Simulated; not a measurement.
# NbInS4: what a guessed cell relaxes into, part 3 of 3

Where does this trial cell of NbInS4 go when cell and atoms are let free?

DFT PBE, scalar-relativistic, plane waves, PAW. Earlier steps stand in the parts before.

## Step 4: Final relaxation

The end of the coarse run is made exact in the group found at a tolerance of 0.06 Å and reduced to its primitive cell.

Contents of input.yaml:

```yaml
crystal:
  lattice:
    - [0.0, 3.8145678117, 3.8145678117]
    - [3.8145678117, 0.0, 3.8145678117]
    - [3.8145678117, 3.8145678117, 0.0]
  atoms:
    - { symbol: Nb, position: [0.0, 0.0, 0.0], spin: 1.84 }
    - { symbol: In, position: [0.25, 0.25, 0.25] }
    - { symbol: S, position: [0.6258751286, 0.6258751286, 0.1223746143] }
    - { symbol: S, position: [0.6258751286, 0.1223746143, 0.6258751286] }
    - { symbol: S, position: [0.1223746143, 0.6258751286, 0.6258751286] }
    - { symbol: S, position: [0.6258751286, 0.6258751286, 0.6258751286] }
basis:
  ecutwfc: 420
kpoints:
  mp_grid: { grid: [8, 8, 8] }
hamiltonian:
  xc: pbe
scf:
  occupations: { method: gaussian, width: 0.1 }
output:
  forces: true
  stress: true
  eigenvalues: true
  populations: true
  write_density: true
  write_potential: true
  elf: true
  volumetric_format: npy
magnetization:
  spin_polarized: true
relax:
  adjacent_minimum: "off"
  f_tol: 0.01
  max_steps: 80
  cell: { stress_tol: 0.05 }
```

Run with:

```bash
$ dft run input.yaml --threads 1 --pin off --max-ram 2560MiB --backend cpu --events-out ev --progress --plain --runs-dir out
```

Output:

```text
Warning: RAYON_NUM_THREADS=1 ignored (pool sized by the plan → 1); use --threads N
Engine: dft, x86_64-unknown-linux-gnu
Pseudopotentials: kind: paw
Pseudopotential: Nb, paw, valence charge 13, recommended cutoff 420 eV (normal), Nb.paw
Pseudopotential: In, paw, valence charge 13, recommended cutoff 420 eV (normal), In.paw
Pseudopotential: S, paw, valence charge 6, recommended cutoff 420 eV (normal), S.paw
Functional definition: PBE
  parameter kappa = 0.804
  parameter beta = 0.06672455060314922
  exchange = pbe_x(kappa = kappa, mu = beta*pi^2/3)
  correlation = pbe_c(beta = beta)
Crystal: 6 atoms, lattice volume = 111.011 Å³
Basis set: ecut = 420 eV, 2109 PW (Γ), exchange–correlation on 80×80×80 points (8 copies of the dense FFT grid, shifted against one another)
Bands: 32, of which v1, the nominal top of the filled ones, is band 25 counted from 1 (24 counted from 0)
Symmetry: 24 space group operations
Space group: F-43m (ITA 216), of the structure as read, at distance tolerance 4.8e-5 Å
Magnetic group: BNS 216.74 (UNI 1576), of the structure as read, at distance tolerance 4.8e-5 Å
k-points: 29 of 512 (time reversal used)
Non-local potential: Nb, projectors of the file, l = 0: 3, l = 1: 2, l = 2: 2, l = 3: 1
Non-local potential: In, projectors of the file, l = 0: 2, l = 1: 2, l = 2: 2, l = 3: 2
Non-local potential: S, projectors of the file, l = 0: 2, l = 1: 2, l = 2: 2
PAW form: soft (Blöchl's): semilocal exchange-correlation on the pseudo side does not see the compensation charge
PAW one-centre angular grid: Nb, 590 points (default); XC on 64 Gauss nodes
PAW one-centre angular grid: In, 590 points (default); XC on 64 Gauss nodes
PAW one-centre angular grid: S, 110 points (default); XC on 64 Gauss nodes
Initial density: superposition of atomic densities (chi_scale 0.1, normalization cell, long waves kept (reshape's long-wave potential 0.00 eV rms))
Starting moments: Σ|m| = 1.84 μB on 1 of 6 sites
Initial wavefunctions: pseudopotential atomic-orbital guess
Functional: x = pbe(κ = 0.804, μ = 0.2195149727645171), c = pbe(β = 0.06672455060314922)
iter 1 solved again at ethr=1.74e-3 eV; its pass at ethr=3.10e-3 eV (dr2=8.72e-1 eV) is discarded
SCF iter   1: F=—  HF=-13753.443403 eV  |F-HF|=—  |Δ(HF+E_count)|=         —  Δρ=1.32e-2 (↑1.22e-2 ↓1.32e-2)  dr2=8.70e-1  dr2_m=6.66e-3  M=1.996 μB ∫|m|=2.017 μB  β_m=0.30  ethr=1.74e-3  ⟨swp⟩=1.0  Hψ=10359  notcnv=0
Mixer restart at iter 1: flushing history
preconditioner: auto → Kerker (q_TF=auto, 2.389 Å⁻¹)  [metal: Δε(μ)=0.018 eV  Ē_g=9.184 eV  σ=0.100 eV  W_gap=0.10  n_scr=26 (ndim 8)  ℏωp=22.8 eV  f_vac=0.000  D(μ)=5.84/eV (n_scr^D=58)]
spin=Collinear: Kerker preconditioning applied to the charge; magnetization (m = ρ↑ − ρ↓) channel mixes plain (no charge-response kernel on spin).
SCF iter   2: F=—  HF=-13753.413394 eV  |F-HF|=—  |Δ(HF+E_count)|=   3.00e-2  Δρ=9.75e-3 (↑9.03e-3 ↓9.75e-3)  dr2=4.72e-1  dr2_m=5.05e-3  M=2.013 μB ∫|m|=2.046 μB  β_m=0.65  ethr=1.74e-3  ⟨swp⟩=1.5  Hψ=1953  notcnv=0
SCF iter   3: F=—  HF=-13753.390905 eV  |F-HF|=—  |Δ(HF+E_count)|=   2.25e-2  Δρ=2.61e-3 (↑2.61e-3 ↓2.17e-3)  dr2=1.02e-2  dr2_m=2.48e-3  M=2.061 μB ∫|m|=2.161 μB  β_m=0.77  ethr=9.44e-4  ⟨swp⟩=2.2  Hψ=3672  notcnv=0
SCF iter   4: F=—  HF=-13753.411956 eV  |F-HF|=—  |Δ(HF+E_count)|=         —  Δρ=3.99e-3 (↑3.99e-3 ↓2.31e-3)  dr2=1.11e-2  dr2_m=9.64e-3  M=2.267 μB ∫|m|=2.406 μB  β_m=0.77  ethr=2.03e-5  ⟨swp⟩=1.6  Hψ=2897  notcnv=0
Mixer restart at iter 4: flushing history
SCF iter   5: F=—  HF=-13753.417500 eV  |F-HF|=—  |Δ(HF+E_count)|=   5.54e-3  Δρ=1.98e-3 (↑1.98e-3 ↓1.43e-3)  dr2=1.78e-3  dr2_m=2.82e-3  M=2.349 μB ∫|m|=2.509 μB  β_m=0.89  ethr=2.03e-5  ⟨swp⟩=2.0  Hψ=2920  notcnv=0  defer=2
SCF iter   6: F=—  HF=-13753.418376 eV  |F-HF|=—  |Δ(HF+E_count)|=   8.76e-4  Δρ=5.14e-4 (↑2.88e-4 ↓5.14e-4)  dr2=6.56e-4  dr2_m=1.11e-4  M=2.432 μB ∫|m|=2.620 μB  β_m=0.94  ethr=3.56e-6  ⟨swp⟩=2.0  Hψ=3213  notcnv=0  defer=17
SCF iter   7: F=—  HF=-13753.418597 eV  |F-HF|=—  |Δ(HF+E_count)|=   2.21e-4  Δρ=3.76e-4 (↑3.76e-4 ↓2.10e-4)  dr2=1.35e-4  dr2_m=7.45e-5  M=2.452 μB ∫|m|=2.648 μB  β_m=0.97  ethr=1.31e-6  ⟨swp⟩=2.0  Hψ=2923  notcnv=0  defer=14
SCF iter   8: F=—  HF=-13753.418736 eV  |F-HF|=—  |Δ(HF+E_count)|=   1.39e-4  Δρ=1.17e-4 (↑1.17e-4 ↓6.78e-5)  dr2=1.46e-5  dr2_m=7.15e-6  M=2.469 μB ∫|m|=2.670 μB  β_m=0.99  ethr=2.69e-7  ⟨swp⟩=2.0  Hψ=3010  notcnv=0  defer=18
SCF iter   9: F=—  HF=-13753.418747 eV  |F-HF|=—  |Δ(HF+E_count)|=   1.05e-5  Δρ=9.31e-6 (↑9.31e-6 ↓9.17e-6)  dr2=1.14e-7  dr2_m=5.83e-8  M=2.476 μB ∫|m|=2.680 μB  β_m=0.99  ethr=2.91e-8  ⟨swp⟩=2.0  Hψ=3181  notcnv=0  defer=18
SCF iter  10: F=—  HF=-13753.418747 eV  |F-HF|=—  |Δ(HF+E_count)|=   1.33e-7  Δρ=2.15e-6 (↑1.62e-6 ↓2.15e-6)  dr2=1.40e-8  dr2_m=1.65e-9  M=2.477 μB ∫|m|=2.681 μB  β_m=1.00  ethr=2.29e-10  ⟨swp⟩=2.0  Hψ=3323  notcnv=0  defer=18
SCF iter  11: F=-13753.418747 eV  HF=-13753.418747 eV  |F-HF|=2.84e-10  |Δ(HF+E_count)|=   2.07e-9  Δρ=6.15e-7 (↑6.15e-7 ↓5.36e-7)  dr2=8.01e-10  dr2_m=2.06e-10  M=2.477 μB ∫|m|=2.681 μB  ethr=2.80e-11  ⟨swp⟩=7.0  Hψ=10753  notcnv=0
SCF 1 converged in 11 iterations: F = -13753.418747 eV  dr2 = 8.01e-10
relax step   1: F+E_penalty+E_count = -13753.41874713 eV  Δ(F+E_penalty+E_count) = +0.000e0 eV  max|allowed force component| = 5.644e-2 eV/Å  Δτ_max = 0.0000 Å  P = -0.373 GPa  Ω = 111.011 Å³  (11 SCF iters, dr2 threshold 1.00e-7 eV, accepted)
[... 16 lines left out ...]
relax step   2: F+E_penalty+E_count = -13753.42117619 eV  Δ(F+E_penalty+E_count) = -2.429e-3 eV  max|allowed force component| = 2.866e-2 eV/Å  Δτ_max = 0.0051 Å  P = -0.084 GPa  Ω = 110.412 Å³  energy of the carried Pulay correction = +7.493e-5 eV  (8 SCF iters, dr2 threshold 3.48e-7 eV, accepted)
[... 12 lines left out ...]
relax step   3: F+E_penalty+E_count = -13753.42171512 eV  Δ(F+E_penalty+E_count) = -5.389e-4 eV  max|allowed force component| = 3.927e-3 eV/Å  Δτ_max = 0.0055 Å  P = -0.026 GPa  Ω = 110.270 Å³  energy of the carried Pulay correction = +9.278e-5 eV  (7 SCF iters, dr2 threshold 5.13e-8 eV, accepted)
[... 14 lines left out ...]
relax step   4: F+E_penalty+E_count = -13753.42163225 eV  Δ(F+E_penalty+E_count) = +8.288e-5 eV  max|allowed force component| = 3.926e-3 eV/Å  Δτ_max = 0.0000 Å  P = -0.026 GPa  Ω = 110.270 Å³  stress off target by 2.63e-2 GPa  SCF on the basis re-selected at this cell (its energy is not comparable with the rows above)  (8 SCF iters)
basis re-selected at this cell: Δ(F+E_penalty+E_count) = +8.288e-5 eV, ΔP = -0.000 GPa vs the last step (what re-selecting the basis moved, of the pressure what is left beyond the Pulay correction that the steps carried, after the strain that the cell walked since its last selection, with what the two solves' SCF thresholds leave and, on support functions, any second-order correction that the steps lacked; it is no measure of the basis error at this ecutwfc). The dense FFT grid was sized anew with the basis: this SCF ran on 36×36×36 points, the steps before it on 40×40×40, so part of this shift can come from that change (see relax.cell in the input reference). This SCF's stress stands 2.63e-2 GPa from its target on what of the cell is left free (relax.cell.stress_tol is 5.00e-2 GPa) and its largest allowed force component is 3.93e-3 eV/Å (relax.f_tol is 1.00e-2 eV/Å): within both
SCF converged after 8 iterations
Magnetization: 2.3935 μB (26.1967 up, 23.8033 down)
Absolute magnetization: 2.5814 μB (∫|ρ↑−ρ↓|, with the PAW one-centre terms)
Spin contamination: 0.1519 ħ² per cell (⟨S²⟩ above its minimum at these occupations)
Per-site moments (μB) at R_I (Å): [(1.7789922627935764, 1.3002201262274362), (0.05226749989574214, 1.3033918972889698), (0.010370495066424618, 1.0952802559401433), (0.010370495066424753, 1.0952802559401433), (0.010370495066424764, 1.0952802559401433), (0.010370495066424913, 1.0952802559401433)]
Free energy (F): -13753.421632 eV
Harris-Foulkes:  -13753.421632 eV  (|F-HF|=7.28e-12)
Internal energy: -13753.394420 eV  (E = F + TS)
E sigma→0 (E₀):  -13753.408026 eV
Entropy (-TS):   -0.027213 eV (-4.535 meV/atom)
Fermi energy:    11.153592 eV
--- Per-component energies (eV) ---
  E_band       = -82.825482
  E_kinetic    = 1051.314962
  E_local      = -2224.761573  (includes V_loc(G=0)·N_el)
  E_nonlocal   = 607.378454
  E_hartree    = 782.646221
  E_xc         = -774.973677
  E_vxc        = -656.298669  (∫ρ·V_xc dr)
  E_paw        = -9626.462027  (= ΣΔE_a)
  E_vpaw       = -425.751089  (= ΣTr[D̂ρ^β])
  E_aug_tail   = 0.000042  (compensation charges beyond the density's cutoff)
  E_ewald      = -3568.536822
  E_smearing   = -0.027213  (= −TS)
  E_closure    = 0.000000  (closes the sum)
  Σ components = -13753.421632   (vs F -13753.421632, Δ=0.00e0)
--- Forces (eV/Å), atoms counted from 1 ---
  atom   1  Nb     0.00000000    -0.00000000    -0.00000000
  atom   2  In    -0.00000000     0.00000000     0.00000000
  atom   3  S      0.00392576     0.00392576    -0.00392576
  atom   4  S      0.00392576    -0.00392576     0.00392576
  atom   5  S     -0.00392576     0.00392576     0.00392576
  atom   6  S     -0.00392576    -0.00392576    -0.00392576
  max |Σ_I F_I| component: 3.47e-17 eV/Å
--- Stress (GPa, compression-positive) ---
       -0.026269       0.000000       0.000000
        0.000000      -0.026269      -0.000000
        0.000000      -0.000000      -0.026269
  P = ⅓ Tr σ = -0.0263 GPa (-0.263 kbar)
--- Band table (eV; the first three rows and the last of 58) ---
  k-point 0 ↑: bands = ["-45.1775", "-21.2861", "-21.2861", "-21.2861", "-5.2553", "-3.4394", "-3.4394", "-3.4394", "-3.4101", "-3.4101", "-0.9281", "-0.9281", "-0.9281", "2.6932", "4.7903", "4.7903", "4.7903", "6.1248", "6.1248", "6.5321", "10.3790", "10.3790", "10.3790", "11.8011", "11.8011", "11.8011", "11.9764", "11.9764", "12.6494", "12.6494", "12.6494", "13.1514"]
[... 3 lines left out ...]
--- Relaxed structure (3 steps of the walk, 3 accepted, 1 SCFs on fresh bases) ---
  F+E_penalty+E_count = -13753.42163225 eV   max|allowed force component| = 3.926e-3 eV/Å   (the final SCF, on the basis selected at the relaxed cell)
  cell:  # Å, volume = 110.2699 Å³
    - [2.853408338421531e-33, 3.806060221162884, 3.806060221162884]
    - [3.806060221162884, -7.286382007040693e-33, 3.806060221162884]
    - [3.806060221162884, 3.806060221162884, 2.5476860164477895e-34]
  atoms:
    - { symbol: Nb, position: [-1.0421646799229914e-19, 4.7371126514571414e-20, 9.474227887854625e-21] }
    - { symbol: In, position: [0.25000000000000006, 0.25000000000000006, 0.25000000000000006] }
    - { symbol: S, position: [0.6266751314337065, 0.6266751314337065, 0.11997460569888052] }
    - { symbol: S, position: [0.6266751314337065, 0.11997460569888052, 0.6266751314337065] }
    - { symbol: S, position: [0.11997460569888052, 0.6266751314337065, 0.6266751314337065] }
    - { symbol: S, position: [0.6266751314337065, 0.6266751314337065, 0.6266751314337065] }
--- Löwdin populations: 6 sites ---
  site symbol       q [e]    m [muB]
     0     Nb     12.4892     2.1842
     1     In     12.9941     0.0970
     2      S      6.0268     0.0140
     3      S      6.0268     0.0140
     4      S      6.0268     0.0140
     5      S      6.0268     0.0140
  spilling = 0.008190 (of n_electrons = 50.000000)
```

Run time: 89 s. Hardware: 1 thread of Intel Xeon at 2.70GHz, shared host; peak memory 0.52 GiB.

The steps of the relaxation:

```
step  energy from step 1 (eV/cell)  largest force component (eV/Å)  pressure (GPa)  volume (Å³)
   1                        0.0000                          0.0564           -0.37       111.01
   2                       -0.0024                          0.0287           -0.08       110.41
   3                       -0.0030                          0.0039           -0.03       110.27
   4                       -0.0029                          0.0039           -0.03       110.27
```

Step 1 is the start. Step 4 repeats the geometry before it on a plane-wave basis chosen anew for that cell, so its energy need not be comparable with the rows above.

Lengths and angles in the start's conventional setting:

|  | before | after | change |
| --- | --- | --- | --- |
| a (Å) | 7.629 | 7.612 | -0.2 % |
| b (Å) | 7.629 | 7.612 | -0.2 % |
| c (Å) | 7.629 | 7.612 | -0.2 % |
| volume (Å³/atom) | 18.50 | 18.38 | -0.7 % |
| shortest distance (Å) | 2.678 | 2.655 | -0.9 % |
| space group (0.01 Å) | F-43m | F-43m | same |

Forces and stress were held to the start's 24 operations: a distortion of lower symmetry was not tested.

By site:

| atom | moment in the atom's sphere (μB) | Löwdin electrons |
| --- | --- | --- |
| Nb1 | 1.78 | 12.49 |
| In2 | 0.05 | 12.99 |
| S3 | 0.01 | 6.03 |
| S4 | 0.01 | 6.03 |
| S5 | 0.01 | 6.03 |
| S6 | 0.01 | 6.03 |

The Löwdin counts miss 0.41 of the 50 electrons, which the atomic orbitals do not span, so they are no charges.

Axes a, b and c in the maps are those of this run's conventional cell (a, b, c = 7.612, 7.612, 7.612 Å).

Density in a lattice plane of the grid's cell (edges 7.61 and 7.61 Å, at 0.127 of the third edge), which holds S.

Values in e/Å³, 12 rows by 12 columns:
```
0.31 0.20 0.13 0.12 0.12 0.13 0.45 1.03 1.03 0.53 0.14 0.18
0.12 0.13 0.21 0.30 0.18 0.12 0.46 1.03 0.94 0.52 0.16 0.14
0.19 0.12 0.30 0.65 0.30 0.12 0.19 0.53 0.52 0.33 0.52 0.53
0.46 0.12 0.18 0.30 0.21 0.13 0.12 0.14 0.16 0.52 0.94 1.03
0.45 0.13 0.12 0.12 0.13 0.20 0.31 0.18 0.14 0.53 1.03 1.03
0.28 0.45 0.46 0.19 0.12 0.31 0.70 0.31 0.12 0.19 0.46 0.45
0.45 1.03 1.03 0.53 0.14 0.18 0.31 0.20 0.13 0.12 0.12 0.13
0.46 1.03 0.94 0.52 0.16 0.14 0.12 0.13 0.21 0.30 0.18 0.12
0.19 0.53 0.52 0.33 0.52 0.53 0.19 0.12 0.30 0.65 0.30 0.12
0.12 0.14 0.16 0.52 0.94 1.03 0.46 0.12 0.18 0.30 0.21 0.13
0.31 0.18 0.14 0.53 1.03 1.03 0.45 0.13 0.12 0.12 0.13 0.20
0.70 0.31 0.12 0.19 0.46 0.45 0.28 0.45 0.46 0.19 0.12 0.31
```
Columns run along the first of these edges and rows up along the second, over one cell in 12 and 12 even steps from the bottom left corner. Atoms in the plane (fractional): S at (0.37, 0.13), S at (0.87, 0.63), S at (0.13, 0.37), S at (0.63, 0.87).

ELF in the same plane.

Ten even steps from '0' (0.09) to '9' (0.85):
```
221111112211599899830002
112222100003894049941000
012322110003894039830000
111222211002799889522332
410112221101479875357897
720011222211123322598899
830001122321000003893049
830000122221100014994049
511221111112220003899899
247887410012321001478874
599899830002221111112211
894049941000112222100003
894039830000012322110003
799889522332111222211002
479875357897410112221101
123322598899720011222211
000003893049830001122321
100014994049830000122221
220003899899511221111112
321001478874247887410012
```
Columns run along the first of these edges and rows up along the second, over one cell in 24 and 20 even steps from the bottom left corner. Atoms in the plane (fractional): S at (0.37, 0.13), S at (0.87, 0.63), S at (0.13, 0.37), S at (0.63, 0.87).

Both are smooth fields of the valence electrons: close to the nuclei they are not physical.

Spin density (up less down) in a lattice plane of the grid's cell (edges 7.61 and 7.61 Å, at 0.127 of the third edge), which holds S.

Ten even steps from ' ' (-0.01 e/Å³) to '@' (0.13 e/Å³):
```
@@@@%%++--::..      ........::..      ..::==**%%
**##**==--::....    ........::..      ....::==++
--====--::......                ............::--
::::::::....      ....          ................
..........      ..........      ..........      
    ....      ....::::::::................      
          ......::--====----::............      
......    ....::--==**##**++==::....      ..::..
......      ..::--++%%@@@@%%**==::..      ..::..
........    ....--++%%@@@@@@%%++--....    ......
....::..      ..::==**%%@@@@%%++--::..      ....
....::..      ....::==++**##**==--::....    ....
        ............::----====--::......        
        ................::::::::....      ....  
..      ..........      ..........      ........
::................          ....      ....::::::
----::............                ......::--====
**++==::....      ..::........    ....::--==**##
@@%%**==::..      ..::........      ..::--++%%@@
@@@@%%++--....    ..............    ....--++%%@@
```
Columns run along the first of these edges and rows up along the second, over one cell in 24 and 20 even steps from the bottom left corner. Atoms in the plane (fractional): S at (0.37, 0.13), S at (0.87, 0.63), S at (0.13, 0.37), S at (0.63, 0.87).

Maxima of ELF outside the ion cores: 0.88 beside S, off the lines to its neighbours, 0.8 Å from S.

## Step 5: What came out

What follows sums up all 3 parts. Changes of volume or cell count from the first structure of part 1.

| quantity | value |
| --- | --- |
| symmetry at the end (tolerance 0.05 Å) | space group F-43m (No. 216) |
| conventional cell | a = 7.612 Å, b = 7.612 Å, c = 7.612 Å, α = 90.00°, β = 90.00°, γ = 90.00° |
| volume | 18.38 Å³/atom |
| energy over the elements | +0.83 eV/atom |
| gap on the mesh | none (metal) |
| total moment | 2.39 μB/cell |

The space group F-43m (No. 216) is kept, and the volume per atom shrinks by 14.5 % from the first guess. The formation energy is positive, so the separate elements lie lower. No finished test with a distortion of lower symmetry is shown, so the end may be a saddle point. Other magnetic orders were not searched.
